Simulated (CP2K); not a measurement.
**GFN0-xTB run of AlNH3ClO (SMILES [NH2][Al]([OH])[Cl])**

Aim: the vertical singlet–triplet gap of AlNH3ClO at GFN0-xTB, from 2 runs. 

Program for the calculation: CP2K 2026.2.

3 further runs of the same task are left out: 3 set aside as unsound or not needed.

## 1. Starting point

AlNH3ClO has 7 atoms, charge 0, and is taken as a singlet. SMILES: `[NH2][Al]([OH])[Cl]`. The shape comes from GFN2-xTB, which is rough for such elements, and wasn't checked as a minimum. This is one conformer, not always the lowest.

Bond lengths: N1–Al2 1.776 Å, Al2–O3 1.641 Å, Al2–Cl4 2.029 Å, N1–H5 1.008 Å, N1–H6 1.008 Å, O3–H7 0.945 Å. Angles: N1–Al2–O3 120.6°, N1–Al2–Cl4 120.4°, O3–Al2–Cl4 118.9°, Al2–N1–H5 125.4°, Al2–N1–H6 124.6°, Al2–O3–H7 174.7°, H5–N1–H6 109.9°.

## 2. Energy and forces at GFN0-xTB

File job.inp:

```
&FORCE_EVAL
  METHOD Quickstep
  &DFT
    CHARGE 0
    MULTIPLICITY 1
    # Quickstep
    &QS
      METHOD XTB
      EPS_DEFAULT 1.0E-10
      &XTB
        GFN_TYPE 0
        CHECK_ATOMIC_CHARGES F
      &END XTB
    &END QS
    &POISSON
      PERIODIC NONE
      POISSON_SOLVER ANALYTIC
    &END POISSON
    # self-consistent field
    &SCF
      SCF_GUESS ATOMIC
      EPS_SCF 1.0E-07
      MAX_SCF 150
      ADDED_MOS 4
      &DIAGONALIZATION
        ALGORITHM STANDARD
      &END DIAGONALIZATION
      &MIXING
        METHOD DIRECT_P_MIXING
        ALPHA 0.4
      &END MIXING
    &END SCF
    &PRINT
      &MOMENTS
        PERIODIC F
        REFERENCE COM
        MAX_MOMENT 1
      &END MOMENTS
      &MO ON
        ENERGIES T
        OCCUPATION_NUMBERS T
        NDIGITS 6
        &EACH
          QS_SCF 0
        &END EACH
        ADD_LAST NUMERIC
      &END MO
      &HIRSHFELD OFF
      &END HIRSHFELD
    &END PRINT
  &END DFT
  &SUBSYS
    &CELL
      ABC [angstrom] 15.5 15.5 14.5
      PERIODIC NONE
    &END CELL
    &COORD
      N     -0.622480     1.166220     0.045790
      Al    -0.060100    -0.491900    -0.252580
      O      1.287930    -1.064050     0.488210
      Cl    -1.079230    -1.712010    -1.513170
      H     -1.441330     1.587670    -0.363580
      H     -0.160950     1.827580     0.649740
      H      2.076150    -1.313500     0.945600
    &END COORD
    &TOPOLOGY
      &CENTER_COORDINATES
      &END CENTER_COORDINATES
    &END TOPOLOGY
  &END SUBSYS
  &PRINT
    &FORCES ON
    &END FORCES
  &END PRINT
&END FORCE_EVAL

&GLOBAL
  PROJECT job
  RUN_TYPE ENERGY_FORCE
  PRINT_LEVEL MEDIUM
&END GLOBAL
```

Started as:

```bash
$ OMP_NUM_THREADS=1 cp2k.psmp -i job.inp -o job.out
```

Standard output:

```text
CP2K| version string:                                       CP2K version 2026.2
[...]
 GLOBAL| Method name                                                        CP2K
[...]
 GLOBAL| Run type                                                   ENERGY_FORCE
[...]
                             - Atoms:                                          7
[...]
                             - Spherical basis functions:                     32
[...]
 Number of electrons:                                                         24
[...]
 TB_DIPOLE| Moment [Debye]          1.26525495       0.45321816       1.09198646
 TB_DIPOLE| Derivative [a.u.]       0.00000000       0.00000000       0.00000000
[...]
 ENERGY| Total FORCE_EVAL ( QS ) energy [hartree]            -13.473266125040835
 FORCES| Atomic forces [hartree/bohr]
 FORCES|   Atom     x               y               z               |f|
 FORCES|      1  3.65795919E-04  3.54993820E-04  3.42035130E-04   6.13852830E-04
 FORCES|      2  9.12282893E-03 -5.31158150E-03  4.41270594E-03   1.14416292E-02
 FORCES|      3 -1.18909135E-03  1.94517977E-03 -1.34942776E-04   2.28382840E-03
 FORCES|      4 -6.08569340E-03 -5.53697948E-03 -6.76100674E-03   1.06491792E-02
 FORCES|      5 -3.55320210E-04  4.35938337E-03  1.58251823E-03   4.65132666E-03
 FORCES|      6 -1.93651582E-03  3.38629780E-03  1.06561155E-04   3.90236616E-03
 FORCES|      7  7.79959312E-05  8.02706212E-04  4.52129063E-04   9.24576291E-04
 FORCES| Sum     2.65087431E-17 -1.62630326E-17  6.19079440E-17
 FORCES| Total atomic force                                       6.92805400E-17
[...]
```

Run time: 1.1 s. Hardware: 1 thread of Intel Xeon 6975P-C (Granite Rapids), shared host; peak memory 0.18 GiB.

## 3. The triplet

File gas.inp:

```
&GLOBAL
 PROJECT_NAME gas
 RUN_TYPE ENERGY_FORCE
 PRINT_LEVEL MEDIUM
&END GLOBAL

&FORCE_EVAL
 METHOD QS
 &DFT
  MULTIPLICITY 3
  SPIN_POLARIZED T
  ! Quickstep
  &QS
   METHOD XTB
   EPS_DEFAULT 1.0E-10
   &XTB
    GFN_TYPE 0
    CHECK_ATOMIC_CHARGES F
   &END XTB
  &END QS
  &POISSON
   PERIODIC NONE
   POISSON_SOLVER ANALYTIC
  &END POISSON
  ! self-consistent field
  &SCF
   SCF_GUESS ATOMIC
   EPS_SCF 1.0E-07
   MAX_SCF 150
   ADDED_MOS 4
   &DIAGONALIZATION
    ALGORITHM STANDARD
   &END DIAGONALIZATION
   &MIXING
    METHOD DIRECT_P_MIXING
    ALPHA 0.4
   &END MIXING
  &END SCF
  ! extra output
  &PRINT
   &MOMENTS
    PERIODIC F
    REFERENCE COM
    MAX_MOMENT 1
   &END MOMENTS
   &MO ON
    ENERGIES T
    OCCUPATION_NUMBERS T
    NDIGITS 6
    &EACH
     QS_SCF 0
    &END EACH
    ADD_LAST NUMERIC
   &END MO
   &HIRSHFELD OFF
   &END HIRSHFELD
  &END PRINT
 &END DFT
 ! atoms, cell and kinds
 &SUBSYS
  ! vacuum box
  &CELL
   ABC 15.5 15.5 14.5
   PERIODIC NONE
  &END CELL
  &COORD
   N     -0.622480     1.166220     0.045790
   Al    -0.060100    -0.491900    -0.252580
   O      1.287930    -1.064050     0.488210
   Cl    -1.079230    -1.712010    -1.513170
   H     -1.441330     1.587670    -0.363580
   H     -0.160950     1.827580     0.649740
   H      2.076150    -1.313500     0.945600
  &END COORD
  &TOPOLOGY
   &CENTER_COORDINATES
   &END CENTER_COORDINATES
  &END TOPOLOGY
 &END SUBSYS
 ! extra output
 &PRINT
  &FORCES ON
  &END FORCES
 &END PRINT
&END FORCE_EVAL
```

Started as:

```bash
$ OMP_NUM_THREADS=1 cp2k.psmp -i gas.inp > gas.out 2>&1
```

Standard output:

```text
CP2K| version string:                                       CP2K version 2026.2
[...]
 GLOBAL| Method name                                                        CP2K
[...]
 GLOBAL| Run type                                                   ENERGY_FORCE
[...]
                             - Atoms:                                          7
[...]
                             - Spherical basis functions:                     32
[...]
 Number of electrons:                                                         13
[...]
 TB_DIPOLE| Moment [Debye]          6.43976665      -2.10109718       3.78366873
 TB_DIPOLE| Derivative [a.u.]       0.00000000       0.00000000       0.00000000
[...]
 ENERGY| Total FORCE_EVAL ( QS ) energy [hartree]            -13.282400356956167
 FORCES| Atomic forces [hartree/bohr]
 FORCES|   Atom     x               y               z               |f|
 FORCES|      1 -1.27620728E-02  3.67811117E-02  6.30352266E-03   3.94392581E-02
 FORCES|      2  3.32697449E-03  3.84132687E-03  3.73967628E-03   6.30949523E-03
 FORCES|      3  3.65279750E-02 -1.11304874E-02  2.20009050E-02   4.40706311E-02
 FORCES|      4 -2.69952459E-02 -3.38738838E-02 -3.40027247E-02   5.50669464E-02
 FORCES|      5 -5.22541941E-04  5.22515247E-03  1.92504755E-03   5.59294881E-03
 FORCES|      6 -2.38946069E-03  3.52190302E-03 -1.68456910E-04   4.25930758E-03
 FORCES|      7  2.81437187E-03 -4.36512289E-03  2.02030122E-04   5.19767285E-03
 FORCES| Sum    -1.25767452E-17  8.93382590E-17 -2.57498016E-17
 FORCES| Total atomic force                                       9.38219128E-17
[...]
```

Wall time 0.89 s (1 thread of Intel Xeon 6975P-C (Granite Rapids), shared host); peak memory 0.19 GiB.

## 4. What came out

Level: GFN0-xTB.

| quantity | value |
| --- | --- |
| singlet: total energy | -13.47327 Eh |
| singlet: dipole moment (from atomic charges alone) | 1.73 D |
| singlet: HOMO energy | -11.85 eV |
| singlet: LUMO energy | -6.66 eV |
| singlet: HOMO–LUMO gap | 5.19 eV |
| singlet: dispersion energy | -3.78 kJ/mol |
| singlet: largest force on an atom | 0.588 eV/Å |
| triplet: total energy | -13.28240 Eh |
| triplet: dipole moment (from atomic charges alone) | 7.76 D |
| triplet: HOMO energy (highest over α and β) | -6.66 eV |
| triplet: dispersion energy | -3.78 kJ/mol |
| triplet: largest force on an atom | 2.832 eV/Å |
| vertical energy of the triplet above the singlet | 5.194 eV |

What this shows: The method runs without spin polarisation, so open shells lack the exchange term that lowers high spin: such gaps come out too high and can have the wrong sign. The largest force (singlet) is 0.59 eV/Å: the shape isn't a stationary point for this species at this level. At this shape the triplet lies 5.19 eV (120 kcal/mol) above the singlet. The dipole (singlet) comes from point charges on the atoms alone, without atomic dipoles, so it is partial. The dipole (triplet) comes from point charges on the atoms alone, without atomic dipoles, so it is partial.
